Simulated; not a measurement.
# Pd: levels of theory, part 2 of 3

Aim: for Pd, compare levels of theory.

DFT PBE, scalar-relativistic, plane waves, PAW, and further levels as typed in the inputs.

## (3) Relaxing cell and atoms: LDA

File input.yaml:

```yaml
crystal:
  lattice:
    - [0.0, 1.945, 1.945]
    - [1.945, 0.0, 1.945]
    - [1.945, 1.945, 0.0]
  atoms:
    - { symbol: Pd, position: [0.0, 0.0, 0.0] }
scf:
  occupations: { method: gaussian, width: 0.1 }
output:
  forces: true
  stress: true
kpoints:
  mp_grid: { grid: [20, 20, 20] }
hamiltonian:
  xc: lda
relax:
  f_tol: 0.003
  cell: { stress_tol: 0.02 }
```

The run is started by

```
dft run input.yaml --threads 2 --pin off --max-ram 4096MiB --backend cpu --events-out ev --progress --plain --runs-dir out
```

What it wrote:

```text
Warning: RAYON_NUM_THREADS=2 ignored (pool sized by the plan → 2); use --threads N
Engine: dft, x86_64-unknown-linux-gnu
Pseudopotentials: kind: paw
Pseudopotential: Pd, paw, valence charge 18, recommended cutoff 420 eV (normal), Pd.paw
Functional definition: SPW92
  exchange = slater_x
  correlation = pw_c
Crystal: 1 atoms, lattice volume = 14.716 Å³
Basis set: ecut = 420 eV, 283 PW (Γ)
Bands: 13, of which v1, the nominal top of the filled ones, is band 9 counted from 1 (8 counted from 0)
Symmetry: 48 space group operations
Space group: Fm-3m (ITA 225), of the structure as read, at distance tolerance 2.5e-5 Å
k-points: 256 of 8000
Non-local potential: Pd, projectors of the file, l = 0: 2, l = 1: 2, l = 2: 2, l = 3: 1
PAW form: soft (Blöchl's): semilocal exchange-correlation on the pseudo side does not see the compensation charge
PAW frozen core: Pd, regenerated for the run's functional, and the local potential with it (the file was generated under x = pbe(κ = 0.804, μ = 0.2195149727645171), c = pbe(β = 0.06672455060314922))
PAW one-centre angular grid: Pd, 590 points (default); XC on 64 Gauss nodes
Initial density: superposition of atomic densities (neutral atoms: chi_scale 0, normalization atom), corrected by the library's trained network
Initial wavefunctions: pseudopotential atomic-orbital guess
Functional: x = slater, c = lda
SCF iter   1: F=—  HF=-6844.579433 eV  |F-HF|=—  |Δ(HF+E_count)|=         —  Δρ=1.33e-2  dr2=1.97e-2  ethr=1.77e-3  ⟨swp⟩=5.0  Hψ=19282  notcnv=0
preconditioner: auto → none  [metal: Δε(μ)=0.004 eV  Ē_g=14.158 eV  σ=0.100 eV  W_gap=0.02  n_scr=8 (ndim 8)  ℏωp=30.6 eV  f_vac=0.000  D(μ)=2.47/eV (n_scr^D=50)  sad-step TF]
SCF iter   2: F=—  HF=-6844.574243 eV  |F-HF|=—  |Δ(HF+E_count)|=   5.19e-3  Δρ=4.12e-3  dr2=1.15e-3  ethr=1.09e-4  ⟨swp⟩=1.1  Hψ=5389  notcnv=0
SCF iter   3: F=—  HF=-6844.573877 eV  |F-HF|=—  |Δ(HF+E_count)|=   3.66e-4  Δρ=1.05e-3  dr2=3.81e-5  ethr=6.39e-6  ⟨swp⟩=1.8  Hψ=4007  notcnv=0
SCF iter   4: F=—  HF=-6844.573874 eV  |F-HF|=—  |Δ(HF+E_count)|=   2.86e-6  Δρ=9.53e-5  dr2=8.12e-7  ethr=2.11e-7  ⟨swp⟩=2.1  Hψ=5030  notcnv=0
iter 5 did not close the SCF: its close was put off for the readings that it lacked (scf_convergence_deferred on its scf_iter line)
SCF iter   5: F=-6844.573875 eV  HF=-6844.573875 eV  |F-HF|=4.48e-9  |Δ(HF+E_count)|=   5.03e-7  Δρ=9.53e-6  dr2=4.62e-9  ethr=4.51e-9  ⟨swp⟩=2.1  Hψ=5270  notcnv=0
SCF iter   6: F=-6844.573875 eV  HF=-6844.573875 eV  |F-HF|=2.55e-10  |Δ(HF+E_count)|=   2.35e-9  Δρ=1.67e-6  dr2=3.13e-10  ethr=2.57e-11  ⟨swp⟩=1.7  Hψ=10216  notcnv=0
SCF 1 converged in 6 iterations: F = -6844.573875 eV  dr2 = 3.13e-10
relax step   1: F+E_penalty+E_count = -6844.57387456 eV  Δ(F+E_penalty+E_count) = +0.000e0 eV  max|allowed force component| = 0.000e0 eV/Å  Δτ_max = 0.0000 Å  P = -8.133 GPa  Ω = 14.716 Å³  (6 SCF iters, dr2 threshold 1.00e-7 eV, accepted)
Crystal: 1 atoms, lattice volume = 13.685 Å³
Initial density: handed on by an earlier stage of this run
Initial wavefunctions: those handed on with the density
iter 1 solved again at ethr=3.18e-5 eV; its pass at ethr=3.10e-3 eV (dr2=5.73e-3 eV) is discarded
SCF iter   1: F=—  HF=-6844.579668 eV  |F-HF|=—  |Δ(HF+E_count)|=         —  Δρ=7.47e-3  dr2=5.70e-3  ethr=3.18e-5  ⟨swp⟩=1.0  Hψ=24159  notcnv=0
preconditioner: auto → none  [metal: Δε(μ)=0.005 eV  Ē_g=14.961 eV  σ=0.100 eV  W_gap=0.03  n_scr=0 (ndim 8)  ℏωp=31.7 eV  f_vac=0.000  D(μ)=2.19/eV (n_scr^D=26)]
SCF iter   2: F=—  HF=-6844.578367 eV  |F-HF|=—  |Δ(HF+E_count)|=   1.30e-3  Δρ=4.27e-3  dr2=9.93e-4  ethr=3.17e-5  ⟨swp⟩=2.0  Hψ=4475  notcnv=0
SCF iter   3: F=—  HF=-6844.578109 eV  |F-HF|=—  |Δ(HF+E_count)|=   2.57e-4  Δρ=1.60e-3  dr2=1.69e-4  ethr=5.52e-6  ⟨swp⟩=2.4  Hψ=5128  notcnv=0
SCF iter   4: F=—  HF=-6844.578077 eV  |F-HF|=—  |Δ(HF+E_count)|=   3.27e-5  Δρ=6.90e-4  dr2=2.92e-5  ethr=9.37e-7  ⟨swp⟩=1.0  Hψ=3328  notcnv=0
SCF iter   5: F=—  HF=-6844.578073 eV  |F-HF|=—  |Δ(HF+E_count)|=   3.83e-6  Δρ=1.51e-4  dr2=1.41e-6  ethr=1.62e-7  ⟨swp⟩=1.0  Hψ=3328  notcnv=0
SCF iter   6: F=-6844.578073 eV  HF=-6844.578073 eV  |F-HF|=4.81e-9  |Δ(HF+E_count)|=   2.84e-7  Δρ=1.64e-5  dr2=1.63e-8  ethr=5.56e-10  ⟨swp⟩=3.0  Hψ=11707  notcnv=0
SCF 2 converged in 6 iterations: F = -6844.578073 eV  dr2 = 1.63e-8
relax step   2: F+E_penalty+E_count = -6844.57807263 eV  Δ(F+E_penalty+E_count) = -4.198e-3 eV  max|allowed force component| = 0.000e0 eV/Å  Δτ_max = 0.0000 Å  P = +8.151 GPa  Ω = 13.685 Å³  energy of the carried Pulay correction = +1.957e-4 eV  (6 SCF iters, dr2 threshold 1.00e-7 eV, accepted)
Crystal: 1 atoms, lattice volume = 14.182 Å³
iter 1 solved again at ethr=5.91e-6 eV; its pass at ethr=3.10e-3 eV (dr2=1.06e-3 eV) is discarded
SCF iter   1: F=—  HF=-6844.589464 eV  |F-HF|=—  |Δ(HF+E_count)|=         —  Δρ=3.56e-3  dr2=1.32e-3  ethr=5.91e-6  ⟨swp⟩=1.5  Hψ=22398  notcnv=0
preconditioner: auto → none  [metal: Δε(μ)=0.004 eV  Ē_g=14.618 eV  σ=0.100 eV  W_gap=0.02  n_scr=8 (ndim 8)  ℏωp=31.2 eV  f_vac=0.000  D(μ)=2.39/eV (n_scr^D=50)]
SCF iter   2: F=—  HF=-6844.589179 eV  |F-HF|=—  |Δ(HF+E_count)|=   2.85e-4  Δρ=2.09e-3  dr2=2.49e-4  ethr=5.91e-6  ⟨swp⟩=2.0  Hψ=4508  notcnv=0
SCF iter   3: F=—  HF=-6844.589114 eV  |F-HF|=—  |Δ(HF+E_count)|=   6.47e-5  Δρ=7.67e-4  dr2=4.58e-5  ethr=1.38e-6  ⟨swp⟩=2.5  Hψ=5197  notcnv=0
SCF iter   4: F=—  HF=-6844.589109 eV  |F-HF|=—  |Δ(HF+E_count)|=   5.68e-6  Δρ=3.05e-4  dr2=6.63e-6  ethr=2.55e-7  ⟨swp⟩=1.0  Hψ=3328  notcnv=0
SCF iter   5: F=—  HF=-6844.589107 eV  |F-HF|=—  |Δ(HF+E_count)|=   1.29e-6  Δρ=6.19e-5  dr2=2.74e-7  ethr=3.68e-8  ⟨swp⟩=1.0  Hψ=3328  notcnv=0
SCF iter   6: F=-6844.589107 eV  HF=-6844.589107 eV  |F-HF|=7.18e-10  |Δ(HF+E_count)|=   4.85e-8  Δρ=6.26e-6  dr2=2.61e-9  ethr=5.56e-10  ⟨swp⟩=4.0  Hψ=9991  notcnv=0
SCF 3 converged in 6 iterations: F = -6844.589107 eV  dr2 = 2.61e-9
relax step   3: F+E_penalty+E_count = -6844.58910743 eV  Δ(F+E_penalty+E_count) = -1.103e-2 eV  max|allowed force component| = 0.000e0 eV/Å  Δτ_max = 0.0000 Å  P = -0.651 GPa  Ω = 14.182 Å³  energy of the carried Pulay correction = +9.956e-5 eV  (6 SCF iters, dr2 threshold 1.00e-7 eV, accepted)
Crystal: 1 atoms, lattice volume = 14.144 Å³
iter 1 solved again at ethr=3.62e-8 eV; its pass at ethr=3.10e-3 eV (dr2=6.52e-6 eV) is discarded
SCF iter   1: F=—  HF=-6844.589200 eV  |F-HF|=—  |Δ(HF+E_count)|=         —  Δρ=2.71e-4  dr2=8.00e-6  ethr=3.62e-8  ⟨swp⟩=2.1  Hψ=21301  notcnv=0
preconditioner: auto → none  [metal: Δε(μ)=0.004 eV  Ē_g=14.633 eV  σ=0.100 eV  W_gap=0.02  n_scr=8 (ndim 8)  ℏωp=31.2 eV  f_vac=0.000  D(μ)=2.36/eV (n_scr^D=50)]
SCF iter   2: F=—  HF=-6844.589198 eV  |F-HF|=—  |Δ(HF+E_count)|=   1.77e-6  Δρ=1.60e-4  dr2=1.52e-6  ethr=3.62e-8  ⟨swp⟩=2.0  Hψ=4573  notcnv=0
SCF iter   3: F=—  HF=-6844.589198 eV  |F-HF|=—  |Δ(HF+E_count)|=   3.91e-7  Δρ=5.96e-5  dr2=2.51e-7  ethr=8.43e-9  ⟨swp⟩=2.5  Hψ=5206  notcnv=0
SCF iter   4: F=-6844.589198 eV  HF=-6844.589198 eV  |F-HF|=1.18e-8  |Δ(HF+E_count)|=   4.76e-8  Δρ=2.32e-5  dr2=3.52e-8  ethr=5.56e-10  ⟨swp⟩=3.0  Hψ=9033  notcnv=0
SCF 4 converged in 4 iterations: F = -6844.589198 eV  dr2 = 3.52e-8
relax step   4: F+E_penalty+E_count = -6844.58919754 eV  Δ(F+E_penalty+E_count) = -9.012e-5 eV  max|allowed force component| = 0.000e0 eV/Å  Δτ_max = 0.0000 Å  P = -0.045 GPa  Ω = 14.144 Å³  energy of the carried Pulay correction = +1.068e-4 eV  (4 SCF iters, dr2 threshold 1.00e-7 eV, accepted)
Crystal: 1 atoms, lattice volume = 14.141 Å³
iter 1 solved again at ethr=7.75e-10 eV; its pass at ethr=3.10e-3 eV (dr2=1.40e-7 eV) is discarded
SCF iter   1: F=—  HF=-6844.589199 eV  |F-HF|=—  |Δ(HF+E_count)|=         —  Δρ=4.24e-5  dr2=1.52e-7  ethr=7.75e-10  ⟨swp⟩=2.6  Hψ=21210  notcnv=0
preconditioner: auto → none  [metal: Δε(μ)=0.004 eV  Ē_g=14.636 eV  σ=0.100 eV  W_gap=0.02  n_scr=8 (ndim 8)  ℏωp=31.2 eV  f_vac=0.000  D(μ)=2.36/eV (n_scr^D=50)]
SCF iter   2: F=—  HF=-6844.589198 eV  |F-HF|=—  |Δ(HF+E_count)|=   3.05e-8  Δρ=2.41e-5  dr2=2.95e-8  ethr=7.75e-10  ⟨swp⟩=2.4  Hψ=4434  notcnv=0
SCF iter   3: F=—  HF=-6844.589198 eV  |F-HF|=—  |Δ(HF+E_count)|=   5.54e-9  Δρ=8.48e-6  dr2=7.03e-9  ethr=1.64e-10  ⟨swp⟩=2.5  Hψ=5309  notcnv=0
SCF iter   4: F=-6844.589198 eV  HF=-6844.589198 eV  |F-HF|=3.64e-12  |Δ(HF+E_count)|=   1.51e-9  Δρ=6.21e-7  dr2=1.82e-11  ethr=2.81e-11  ⟨swp⟩=3.9  Hψ=9347  notcnv=0
SCF 5 converged in 4 iterations: F = -6844.589198 eV  dr2 = 1.82e-11
relax step   5: F+E_penalty+E_count = -6844.58919849 eV  Δ(F+E_penalty+E_count) = -9.418e-7 eV  max|allowed force component| = 0.000e0 eV/Å  Δτ_max = 0.0000 Å  P = -0.000 GPa  Ω = 14.141 Å³  energy of the carried Pulay correction = +1.073e-4 eV  (4 SCF iters, dr2 threshold 5.05e-9 eV, accepted)
Initial wavefunctions: pseudopotential atomic-orbital guess (no wavefunctions were taken with the density)
iter 1 solved again at ethr=1.44e-8 eV; its pass at ethr=3.10e-3 eV (dr2=2.59e-6 eV) is discarded
SCF iter   1: F=—  HF=-6844.589088 eV  |F-HF|=—  |Δ(HF+E_count)|=         —  Δρ=3.22e-5  dr2=2.10e-8  ethr=1.44e-8  ⟨swp⟩=2.6  Hψ=27309  notcnv=0
SCF iter   2: F=—  HF=-6844.589088 eV  |F-HF|=—  |Δ(HF+E_count)|=   4.32e-7  Δρ=1.57e-5  dr2=7.78e-9  ethr=1.16e-10  ⟨swp⟩=2.0  Hψ=5614  notcnv=0
SCF iter   3: F=—  HF=-6844.589088 eV  |F-HF|=—  |Δ(HF+E_count)|=   1.29e-9  Δρ=6.88e-6  dr2=4.41e-9  ethr=4.32e-11  ⟨swp⟩=2.0  Hψ=4589  notcnv=0
SCF iter   4: F=—  HF=-6844.589088 eV  |F-HF|=—  |Δ(HF+E_count)|=   1.27e-9  Δρ=7.61e-7  dr2=1.72e-11  ethr=2.45e-11  ⟨swp⟩=2.4  Hψ=5115  notcnv=0
SCF iter   5: F=-6844.589088 eV  HF=-6844.589088 eV  |F-HF|=9.09e-13  |Δ(HF+E_count)|=  9.09e-12  Δρ=4.62e-8  dr2=9.13e-14  ethr=1.00e-12  ⟨swp⟩=3.3  Hψ=12472  notcnv=0
SCF 6 converged in 5 iterations: F = -6844.589088 eV  dr2 = 9.13e-14
relax step   6: F+E_penalty+E_count = -6844.58908803 eV  Δ(F+E_penalty+E_count) = +1.105e-4 eV  max|allowed force component| = 0.000e0 eV/Å  Δτ_max = 0.0000 Å  P = +0.007 GPa  Ω = 14.141 Å³  stress off target by 6.78e-3 GPa  SCF on the basis re-selected at this cell (its energy is not comparable with the rows above)  (5 SCF iters)
basis re-selected at this cell: Δ(F+E_penalty+E_count) = +1.105e-4 eV, ΔP = +0.007 GPa vs the last step (what re-selecting the basis moved, of the pressure what is left beyond the Pulay correction that the steps carried, after the strain that the cell walked since its last selection, with what the two solves' SCF thresholds leave and, on support functions, any second-order correction that the steps lacked; it is no measure of the basis error at this ecutwfc). This SCF's stress stands 6.78e-3 GPa from its target on what of the cell is left free (relax.cell.stress_tol is 2.00e-2 GPa) and its largest allowed force component is 0.00e0 eV/Å (relax.f_tol is 3.00e-3 eV/Å): within both
SCF converged after 5 iterations
Free energy (F): -6844.589088 eV
Harris-Foulkes:  -6844.589088 eV  (|F-HF|=9.09e-13)
Internal energy: -6844.577298 eV  (E = F + TS)
E sigma→0 (E₀):  -6844.583193 eV
Entropy (-TS):   -0.011790 eV (-11.790 meV/atom)
Fermi energy:    20.598114 eV
--- Per-component energies (eV) ---
  E_band       = -124.515553
  E_kinetic    = 514.326855
  E_local      = -1692.659511  (includes V_loc(G=0)·N_el)
  E_nonlocal   = 222.711348
  E_hartree    = 687.413737
  E_xc         = -168.206238
  E_vxc        = -212.019386  (∫ρ·V_xc dr)
  E_paw        = -3622.669938  (= ΣΔE_a)
  E_vpaw       = -331.702532  (= ΣTr[D̂ρ^β])
  E_aug_tail   = 0.000189  (compensation charges beyond the density's cutoff)
  E_ewald      = -2786.174474
  E_core_change = 0.680734  (= ΣΔE_core)
  E_smearing   = -0.011790  (= −TS)
  E_closure    = -0.000000  (closes the sum)
  Σ components = -6844.589088   (vs F -6844.589088, Δ=0.00e0)
--- Forces (eV/Å), atoms counted from 1 ---
  atom   1  Pd     0.00000000     0.00000000     0.00000000
  max |Σ_I F_I| component: 4.93e-32 eV/Å
--- Stress (GPa, compression-positive) ---
        0.006781      -0.000000      -0.000000
       -0.000000       0.006781      -0.000000
       -0.000000      -0.000000       0.006781
  P = ⅓ Tr σ = 0.0068 GPa (0.068 kbar)
--- Relaxed structure (5 steps of the walk, 5 accepted, 1 SCFs on fresh bases) ---
  F+E_penalty+E_count = -6844.58908803 eV   max|allowed force component| = 0.000e0 eV/Å   (the final SCF, on the basis selected at the relaxed cell)
  cell:  # Å, volume = 14.1415 Å³
    - [-5.604909236185149e-34, 1.919352687070617, 1.919352687070617]
    - [1.919352687070617, -8.662132455922502e-34, 1.919352687070617]
    - [1.919352687070617, 1.919352687070617, -9.171669659212062e-34]
  atoms:
    - { symbol: Pd, position: [0.0, 0.0, 0.0] }
```

Run time: 5 s. Hardware: 2 threads of Intel Xeon Platinum 8488C (Sapphire Rapids), shared host; peak memory 0.45 GiB.

Relaxation path:

```csv
step,energy from step 1 (eV/cell),largest force component (eV/Å),pressure (GPa),volume (Å³)
1,0.0000,0.0000,-8.13,14.72
2,-0.0042,0.0000,8.15,13.68
3,-0.0152,0.0000,-0.65,14.18
4,-0.0153,0.0000,-0.04,14.14
5,-0.0153,0.0000,0.00,14.14
6,-0.0152,0.0000,0.01,14.14
```

Step 1 is the start. Step 6 repeats the geometry before it on a plane-wave basis chosen anew for that cell, so its energy need not be comparable with the rows above.

Lengths and angles in the start's conventional setting:

|  | before | after | change |
| --- | --- | --- | --- |
| a (Å) | 3.890 | 3.839 | -1.3 % |
| b (Å) | 3.890 | 3.839 | -1.3 % |
| c (Å) | 3.890 | 3.839 | -1.3 % |
| volume (Å³/atom) | 14.72 | 14.14 | -3.9 % |
| shortest distance (Å) | 2.751 | 2.714 | -1.3 % |
| space group (0.01 Å) | Fm-3m | Fm-3m | same |

The run keeps the 48 symmetry operations of the start, so it could not have lowered the symmetry.

[end of part 2 of 3]
